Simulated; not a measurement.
# TiSn3O8: the cell at several levels of theory, part 2 of 3

The system is TiSn3O8 in the tetragonal host structure, a generated structure that needn't be the ground state.

Plane waves.

## 3. r2SCAN: cell and atoms

It starts from the cell of step 2.

input.yaml reads:

```yaml
crystal:
  lattice:
    - [3.3359887721, 0.0, 0.0]
    - [0.0, 7.5371057788, 0.0]
    - [0.0, 0.0, 5.5879417166]
  atoms:
    - { symbol: Sn, position: [0.5, 0.0, 0.4814118323] }
    - { symbol: Sn, position: [0.0, 0.7478863998, 0.0288524826] }
    - { symbol: O, position: [0.5, 0.7429735801, 0.3300912654] }
    - { symbol: O, position: [0.0, 0.0, 0.1858470675] }
    - { symbol: O, position: [0.0, 0.0, 0.6784722264] }
    - { symbol: O, position: [0.5, 0.7394708137, 0.8305661619] }
    - { symbol: Ti, position: [0.5, 0.5, 0.4747127963] }
    - { symbol: Sn, position: [0.0, 0.2521136002, 0.0288524826] }
    - { symbol: O, position: [0.5, 0.2570264199, 0.3300912654] }
    - { symbol: O, position: [0.0, 0.5, 0.1755178669] }
    - { symbol: O, position: [0.0, 0.5, 0.625018391] }
    - { symbol: O, position: [0.5, 0.2605291863, 0.8305661619] }
kpoints:
  mp_grid: { grid: [8, 4, 4] }
hamiltonian:
  xc: r2scan
scf:
  occupations: { method: fermi_dirac, width: 0.02 }
relax:
  f_tol: 0.005
  cell: {}
```

Log:

```text
Engine: dft, x86_64-unknown-linux-gnu
Pseudopotentials: kind: paw
Pseudopotential: Sn, paw, valence charge 14, recommended cutoff 500 eV (meta_gga), Sn.paw
Pseudopotential: O, paw, valence charge 6, recommended cutoff 500 eV (meta_gga), O.paw
Pseudopotential: Ti, paw, valence charge 12, recommended cutoff 500 eV (meta_gga), Ti.paw
Functional definition: r2SCAN
  parameter k0 = 0.174
  parameter k1 = 0.065
  parameter a1 = 4.9479
  exchange = r2scan_x(k0 = k0, k1 = k1, a1 = a1)
  correlation = r2scan_c
Crystal: 12 atoms, lattice volume = 140.502 Å³
Basis set: ecut = 500 eV, 3519 PW (Γ), exchange–correlation on 100×240×180 points (64 copies of the dense FFT grid, shifted against one another)
Bands: 63, of which v1, the nominal top of the filled ones, is band 51 counted from 1 (50 counted from 0)
Symmetry: 4 space group operations
Space group: Pmm2 (ITA 25), of the structure as read, at distance tolerance 5.2e-5 Å
k-points: 45 of 128 (time reversal used)
Non-local potential: Sn, projectors of the file, l = 0: 2, l = 1: 2, l = 2: 2, l = 3: 2
Non-local potential: O, projectors of the file, l = 0: 2, l = 1: 2, l = 2: 1
Non-local potential: Ti, projectors of the file, l = 0: 3, l = 1: 2, l = 2: 3, l = 3: 1
PAW form: soft (Blöchl's): semilocal exchange-correlation on the pseudo side does not see the compensation charge
PAW frozen core: Sn, regenerated for the run's functional (the file was generated under x = pbe(κ = 0.804, μ = 0.2195149727645171), c = pbe(β = 0.06672455060314922))
PAW frozen core: O, regenerated for the run's functional (the file was generated under x = pbe(κ = 0.804, μ = 0.2195149727645171), c = pbe(β = 0.06672455060314922))
PAW frozen core: Ti, regenerated for the run's functional (the file was generated under x = pbe(κ = 0.804, μ = 0.2195149727645171), c = pbe(β = 0.06672455060314922))
PAW one-centre angular grid: Sn, 590 points (default); XC on 249 of its mesh's 2787 points in the sphere
PAW one-centre angular grid: O, 302 points (default); XC on 160 Gauss nodes
PAW one-centre angular grid: Ti, 590 points (default); XC on 160 Gauss nodes
Initial density: superposition of atomic densities (neutral atoms: chi_scale 0, normalization atom), corrected by the library's trained network
Initial wavefunctions: pseudopotential atomic-orbital guess
Functional: x = r2scan, c = r2scan; τ floored in thin density (d = 2e-4 eV/Å³)
SCF iter   1: F=—  HF=-25172.641032 eV  |F-HF|=—  |Δ(HF+E_count)|=         —  Δρ=1.68e-2  dr2=4.48e-1  dr2_τ=5.48e-1  ethr=1.77e-3  ⟨swp⟩=6.1  Hψ=10971  notcnv=0  defer=8
preconditioner: auto → Resta (q_TF=auto, 2.586 Å⁻¹)  ε∞=4.1  [insulator: Δε(μ)=2.197 eV  Ē_g=17.364 eV  σ=0.020 eV  W_gap=1.00  n_scr=44 (ndim 8)  ℏωp=30.4 eV  f_vac=0.028  D(μ)=0.00/eV (n_scr^D=0)  ε∞_Penn≈4.1]
SCF iter   2: F=—  HF=-25172.806495 eV  |F-HF|=—  |Δ(HF+E_count)|=   1.65e-1  Δρ=1.07e-2  dr2=1.21e-1  dr2_τ=2.65e-2  ethr=4.40e-4  ⟨swp⟩=3.0  Hψ=6158  notcnv=0  defer=180
SCF iter   3: F=—  HF=-25172.793662 eV  |F-HF|=—  |Δ(HF+E_count)|=   1.28e-2  Δρ=4.68e-3  dr2=2.03e-2  dr2_τ=1.38e-3  ethr=1.19e-4  ⟨swp⟩=2.5  Hψ=4295  notcnv=0
automatic band count: iteration 3 solves 59 bands in place of 63: the levels show a gap, and the empty bands left out lie too high to hold charge; the band table lists the bands solved (type scf.n_extra_bands for more)
SCF iter   4: F=—  HF=-25172.792611 eV  |F-HF|=—  |Δ(HF+E_count)|=   1.05e-3  Δρ=1.72e-3  dr2=3.19e-3  dr2_τ=5.13e-4  ethr=1.99e-5  ⟨swp⟩=2.0  Hψ=4086  notcnv=0
SCF iter   5: F=—  HF=-25172.792052 eV  |F-HF|=—  |Δ(HF+E_count)|=   5.60e-4  Δρ=4.16e-4  dr2=1.82e-4  dr2_τ=2.33e-5  ethr=3.13e-6  ⟨swp⟩=2.0  Hψ=4375  notcnv=0  defer=16
SCF iter   6: F=—  HF=-25172.791708 eV  |F-HF|=—  |Δ(HF+E_count)|=   3.44e-4  Δρ=1.39e-4  dr2=2.47e-5  dr2_τ=3.36e-6  ethr=1.79e-7  ⟨swp⟩=2.0  Hψ=3800  notcnv=0  defer=16
SCF iter   7: F=—  HF=-25172.792059 eV  |F-HF|=—  |Δ(HF+E_count)|=   3.51e-4  Δρ=5.44e-5  dr2=5.20e-6  dr2_τ=3.03e-7  ethr=2.42e-8  ⟨swp⟩=2.0  Hψ=3798  notcnv=0  defer=16
SCF iter   8: F=—  HF=-25172.792059 eV  |F-HF|=—  |Δ(HF+E_count)|=   1.77e-7  Δρ=1.84e-5  dr2=4.76e-7  dr2_τ=6.75e-8  ethr=5.10e-9  ⟨swp⟩=2.0  Hψ=3877  notcnv=0  defer=16
SCF iter   9: F=-25172.792059 eV  HF=-25172.792059 eV  |F-HF|=2.38e-8  |Δ(HF+E_count)|=   2.87e-8  Δρ=7.40e-6  dr2=8.42e-8  dr2_τ=4.91e-9  ethr=9.80e-11  ⟨swp⟩=5.0  Hψ=10153  notcnv=0
SCF 1 converged in 9 iterations: F = -25172.792059 eV  dr2 = 8.42e-8
relax step   1: F+E_penalty+E_count = -25172.79205914 eV  Δ(F+E_penalty+E_count) = +0.000e0 eV  max|allowed force component| = 4.110e-1 eV/Å  Δτ_max = 0.0000 Å  P = -7.330 GPa  Ω = 140.502 Å³  (9 SCF iters, dr2 threshold 1.00e-7 eV, accepted)
[... from here on, the SCF cycles and remarks between the steps are left out ...]
relax step   2: F+E_penalty+E_count = -25172.92909358 eV  Δ(F+E_penalty+E_count) = -1.370e-1 eV  max|allowed force component| = 1.805e-1 eV/Å  Δτ_max = 0.0519 Å  P = +0.788 GPa  Ω = 133.420 Å³  energy of the carried Pulay correction = +3.828e-3 eV  (8 SCF iters, dr2 threshold 1.20e-6 eV, accepted)
relax step   3: F+E_penalty+E_count = -25172.93557595 eV  Δ(F+E_penalty+E_count) = -6.482e-3 eV  max|allowed force component| = 1.091e-1 eV/Å  Δτ_max = 0.0168 Å  P = +0.128 GPa  Ω = 134.044 Å³  energy of the carried Pulay correction = +3.482e-3 eV  (7 SCF iters, dr2 threshold 1.20e-6 eV, accepted)
relax step   4: F+E_penalty+E_count = -25172.93931173 eV  Δ(F+E_penalty+E_count) = -3.736e-3 eV  max|allowed force component| = 5.870e-2 eV/Å  Δτ_max = 0.0079 Å  P = +0.009 GPa  Ω = 133.900 Å³  energy of the carried Pulay correction = +3.562e-3 eV  (6 SCF iters, dr2 threshold 9.37e-7 eV, accepted)
relax step   5: F+E_penalty+E_count = -25172.94729572 eV  Δ(F+E_penalty+E_count) = -7.984e-3 eV  max|allowed force component| = 5.962e-2 eV/Å  Δτ_max = 0.0303 Å  P = -0.003 GPa  Ω = 133.069 Å³  energy of the carried Pulay correction = +4.023e-3 eV  (7 SCF iters, dr2 threshold 9.38e-7 eV, accepted)
relax step   6: F+E_penalty+E_count = -25172.94968598 eV  Δ(F+E_penalty+E_count) = -2.390e-3 eV  max|allowed force component| = 6.346e-2 eV/Å  Δτ_max = 0.0210 Å  P = +0.142 GPa  Ω = 132.608 Å³  energy of the carried Pulay correction = +4.279e-3 eV  (7 SCF iters, dr2 threshold 3.70e-7 eV, accepted)
relax step   7: F+E_penalty+E_count = -25172.95042702 eV  Δ(F+E_penalty+E_count) = -7.410e-4 eV  max|allowed force component| = 1.700e-2 eV/Å  Δτ_max = 0.0084 Å  P = +0.014 GPa  Ω = 132.721 Å³  energy of the carried Pulay correction = +4.217e-3 eV  (6 SCF iters, dr2 threshold 5.10e-7 eV, accepted)
relax step   8: F+E_penalty+E_count = -25172.95047274 eV  Δ(F+E_penalty+E_count) = -4.572e-5 eV  max|allowed force component| = 1.801e-2 eV/Å  Δτ_max = 0.0027 Å  P = -0.045 GPa  Ω = 132.694 Å³  energy of the carried Pulay correction = +4.232e-3 eV  (6 SCF iters, dr2 threshold 2.24e-8 eV, accepted)
relax step   9: F+E_penalty+E_count = -25172.95050264 eV  Δ(F+E_penalty+E_count) = -2.990e-5 eV  max|allowed force component| = 3.676e-3 eV/Å  Δτ_max = 0.0010 Å  P = +0.008 GPa  Ω = 132.683 Å³  energy of the carried Pulay correction = +4.238e-3 eV  (5 SCF iters, dr2 threshold 2.03e-8 eV, accepted)
relax step  10: F+E_penalty+E_count = -25172.94588541 eV  Δ(F+E_penalty+E_count) = +4.617e-3 eV  max|allowed force component| = 3.786e-3 eV/Å  Δτ_max = 0.0000 Å  P = +0.029 GPa  Ω = 132.683 Å³  stress off target by 4.11e-2 GPa  SCF on the basis re-selected at this cell (its energy is not comparable with the rows above)  (7 SCF iters)
basis re-selected at this cell: Δ(F+E_penalty+E_count) = +4.617e-3 eV, ΔP = +0.021 GPa vs the last step (what re-selecting the basis moved, of the pressure what is left beyond the Pulay correction that the steps carried, after the strain that the cell walked since its last selection, with what the two solves' SCF thresholds leave and, on support functions, any second-order correction that the steps lacked; it is no measure of the basis error at this ecutwfc). The dense FFT grid was sized anew with the basis: this SCF ran on 25×54×40 points, the steps before it on 25×60×45, so part of this shift can come from that change (see relax.cell in the input reference). This SCF's stress stands 4.11e-2 GPa from its target on what of the cell is left free (relax.cell.stress_tol is 5.00e-2 GPa) and its largest allowed force component is 3.79e-3 eV/Å (relax.f_tol is 5.00e-3 eV/Å): within both
SCF converged after 7 iterations
Free energy (F): -25172.945885 eV
Harris-Foulkes:  -25172.945885 eV  (|F-HF|=0.00e0)
Internal energy: -25172.945885 eV  (E = F + TS)
E sigma→0 (E₀):  -25172.945885 eV
Fermi energy:    11.098686 eV
--- Per-component energies (eV) ---
  E_band       = -360.478327
  E_kinetic    = 2254.285591
  E_local      = -5265.724120  (includes V_loc(G=0)·N_el)
  E_nonlocal   = 293.227598
  E_hartree    = 2589.204088
  E_xc         = -1796.901400
  E_vxc        = -1282.378950  (∫ρ·V_xc dr)
  E_paw        = -14849.174387  (= ΣΔE_a)
  E_vpaw       = -1619.693021  (= ΣTr[D̂ρ^β])
  E_aug_tail   = 0.007978  (compensation charges beyond the density's cutoff)
  E_vtau       = 81.388358  (kinetic-family band-sum trace: ∫τ·v_τ [+ j·A + Jᵃ·Aᵃ] dr)
  E_ewald      = -8399.568208
  E_core_change = 1.696975  (= ΣΔE_core)
  E_smearing   = -0.000000  (= −TS)
  E_closure    = 0.000000  (closes the sum)
  Σ components = -25172.945885   (vs F -25172.945885, Δ=0.00e0)
--- Forces (eV/Å), atoms counted from 1 ---
  atom   1  Sn     0.00000000    -0.00000000    -0.00313902
  atom   2  Sn     0.00000000     0.00298338     0.00195739
  atom   3  O      0.00000000    -0.00288429    -0.00142231
  atom   4  O     -0.00000000    -0.00000000    -0.00211123
  atom   5  O      0.00000000     0.00000000     0.00376916
  atom   6  O     -0.00000000     0.00016499    -0.00019725
  atom   7  Ti    -0.00000000    -0.00000000    -0.00145862
  atom   8  Sn    -0.00000000    -0.00298338     0.00195739
  atom   9  O     -0.00000000     0.00288429    -0.00142231
  atom  10  O      0.00000000    -0.00000000    -0.00015560
  atom  11  O     -0.00000000     0.00000000     0.00221863
  atom  12  O      0.00000000    -0.00016499    -0.00019725
  max |Σ_I F_I| component: 2.01e-4 eV/Å
--- Stress (GPa, compression-positive) ---
        0.032730       0.000000       0.000000
        0.000000       0.013102       0.000000
        0.000000       0.000000       0.041084
  P = ⅓ Tr σ = 0.0290 GPa (0.290 kbar)
--- Band table (eV; the first three rows and the last of 45) ---
  k-point 0: bands = ["-48.8404", "-24.0539", "-24.0027", "-23.9017", "-11.7695", "-11.5144", "-11.3889", "-11.2850", "-11.1040", "-10.9630", "-10.9406", "-10.8610", "-10.8180", "-10.8093", "-10.8020", "-10.7316", "-10.7210", "-10.6174", "-10.5858", "-10.0677", "-8.4010", "-8.1783", "-7.8563", "-7.5133", "-7.4705", "-7.1888", "-6.3692", "3.0505", "3.0845", "4.6848", "4.8049", "5.5453", "5.5583", "6.4695", "6.5694", "6.7787", "6.8559", "7.1151", "7.3690", "7.9520", "8.0086", "8.3691", "8.3822", "8.5730", "8.5921", "8.6794", "8.8426", "9.1827", "9.3985", "9.5090", "9.7592", "12.3519", "13.2873", "13.4965", "14.4319", "15.0453", "15.2259", "15.7515", "16.1906", "18.1708", "18.5196", "18.6132", "19.7906"]
[... 3 lines left out ...]
--- Relaxed structure (9 steps of the walk, 9 accepted, 1 SCFs on fresh bases) ---
  F+E_penalty+E_count = -25172.94588541 eV   max|allowed force component| = 3.786e-3 eV/Å   (the final SCF, on the basis selected at the relaxed cell)
  cell:  # Å, volume = 132.6827 Å³
    - [3.371077238198077, -9.268994899635029e-35, 2.7517328608291493e-34]
    - [-2.0941735657500208e-34, 7.288946606167313, -2.78595028932839e-17]
    - [4.609284951605747e-34, -2.0654782218792894e-17, 5.399841193554904]
  atoms:
    - { symbol: Sn, position: [0.5, 3.382612649520985e-19, 0.48907752751298267] }
    - { symbol: Sn, position: [-1.0899904367048058e-35, 0.748229053651122, 0.017586535537820403] }
    - { symbol: O, position: [0.5, 0.7440411827385435, 0.3285609900807162] }
    - { symbol: O, position: [3.533072450008675e-36, 4.5295746104447614e-20, 0.18639425406844198] }
    - { symbol: O, position: [3.5330724500086694e-36, 3.5075296709367703e-19, 0.6864414463759978] }
    - { symbol: O, position: [0.5, 0.7373983133790766, 0.8220079523287177] }
    - { symbol: Ti, position: [0.5, 0.5, 0.48743037716948795] }
    - { symbol: Sn, position: [-1.2704026469180155e-35, 0.2517709463488781, 0.0175865355378204] }
    - { symbol: O, position: [0.5, 0.25595881726145686, 0.3285609900807162] }
    - { symbol: O, position: [3.53307245000868e-36, 0.5, 0.17601313754458725] }
    - { symbol: O, position: [3.53307245000868e-36, 0.5, 0.6383323016339942] }
    - { symbol: O, position: [0.5, 0.2626016866209233, 0.8220079523287177] }
```

Run time: 18 s. Hardware: 1 × NVIDIA H100 80GB HBM3 with 2 threads of AMD EPYC 7R13 (Zen 3), shared host; peak host memory 1.3 GiB.

The path of the relaxation:

| step | energy change (meV/atom) | largest force (eV/Å) | pressure (GPa) | volume (Å³/atom) |
| --- | --- | --- | --- | --- |
| 1 | 0.0 | 0.4110 | -7.33 | 11.708 |
| 2 | -11.4 | 0.1805 | 0.79 | 11.118 |
| 3 | -12.0 | 0.1091 | 0.13 | 11.170 |
| 4 | -12.3 | 0.0587 | 0.01 | 11.158 |
| 5 | -12.9 | 0.0596 | 0.00 | 11.089 |
| 6 | -13.1 | 0.0635 | 0.14 | 11.051 |
| 7 | -13.2 | 0.0170 | 0.01 | 11.060 |
| 8 | -13.2 | 0.0180 | -0.04 | 11.058 |
| 9 | -13.2 | 0.0037 | 0.01 | 11.057 |
| 10 | -12.8 | 0.0038 | 0.03 | 11.057 |

Step 10 solves the same cell on a plane-wave basis chosen anew, so the energy can jump there without a move.

The table lists every geometry solved, with passes on a fresh basis, whose energies don't compare exactly with the rows above.

```
                       before   after   change
                a (Å)   3.336   3.371  +1.05 %
                b (Å)   7.537   7.289  -3.29 %
                c (Å)   5.588   5.400  -3.37 %
     volume (Å³/atom)  11.708  11.057  -5.56 %
shortest distance (Å)   1.868   1.872  +0.25 %
          space group    Pmm2    Pmm2     same
```

(Part 2 of 3 ends here.)
